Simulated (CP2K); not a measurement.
**NiMoIrPdW under changes of volume**

One of the cells (14.676 Å³/atom); the others are scaled copies at fixed shape and fractional positions:

```xyz
5
Lattice="2.7470 0.0000 0.0000 1.2553 2.4434 0.0000 -1.8468 -1.1275 10.9322" Properties=species:S:1:pos:R:3 pbc="T T T"
Ni    1.4494    0.8849    3.2277
Mo   -0.4128   -0.2520    9.9709
Pd    0.0838    0.0512    5.3634
Ir    2.8015    1.7103    1.1809
W     1.4667    0.8954    7.5876
```

The cell was built by a generator and needn't be a form met in nature.

| Property | Result |
| --- | --- |
| Program | CP2K 2026.2 |
| Functional | PBE |
| Potentials or basis | GTH_POTENTIALS Ni GTH-PBE-q18, Pd GTH-PBE-q18, Ir GTH-PBE-q17, W GTH-PBE-q14; POTENTIAL_UZH Mo GTH-PBE-q14; TZVP-MOLOPT-SR-GTH, TZVP-MOLOPT-PBE-GTH basis |
| Density cutoff | 8163 eV |
| k mesh | 11 × 11 × 3 |
| Occupations | fermi-dirac, width 0.05 eV |
| Spin | collinear spin, ferromagnetic start |
| Starting moments | [1.0, 1.0, 0.0, 0.6, 0.0] μB |

| volume (Å³/atom) | energy over the lowest point (meV/atom) | pressure (GPa) |
| --- | --- | --- |
| 13.795 | 45.93 | 17.9 |
| 14.089 | 19.55 | 11.2 |
| 14.382 | 4.41 | 5.2 |
| 14.676 | 0.00 | -0.2 |
| 14.969 | 4.86 | -4.9 |
| 15.263 | ? | ? |
| 15.556 | 38.46 | -13.0 |

**Question.** What does the run at 15.263 Å³/atom give?

**Answer.** Energy over the lowest point 17.98 meV/atom; pressure -9.2 GPa.

Worked out: A Birch-Murnaghan fit of order 3 (a polynomial in V^(-2/3)) to the other rows has its minimum at 14.67 Å³/atom with B0 = V·E''(V) = 254 GPa and B' = 4.5 at fixed shape and positions, which overstates the stiffness. It gives 17.94 meV/atom at 15.263 Å³/atom, against the run's 17.98, and -dE/dV = -9.3 GPa, against -9.2.

Energies are extrapolated to zero smearing.

Caveats: the basis of atomic orbitals isn't converged, which shifts pressures, moduli and gaps.

Run times: 7 timed runs behind this (PBE single point; inputs of 5 atoms) took 3.4 to 9.8 min of wall time each (median 4 min), on 6 threads of Intel Xeon 6975P-C (Granite Rapids). Launch command: `OMP_NUM_THREADS=6 cp2k.psmp -i nimoirpdw_eos.inp -o nimoirpdw_eos.out`. The hosts were shared, so the times are rough.
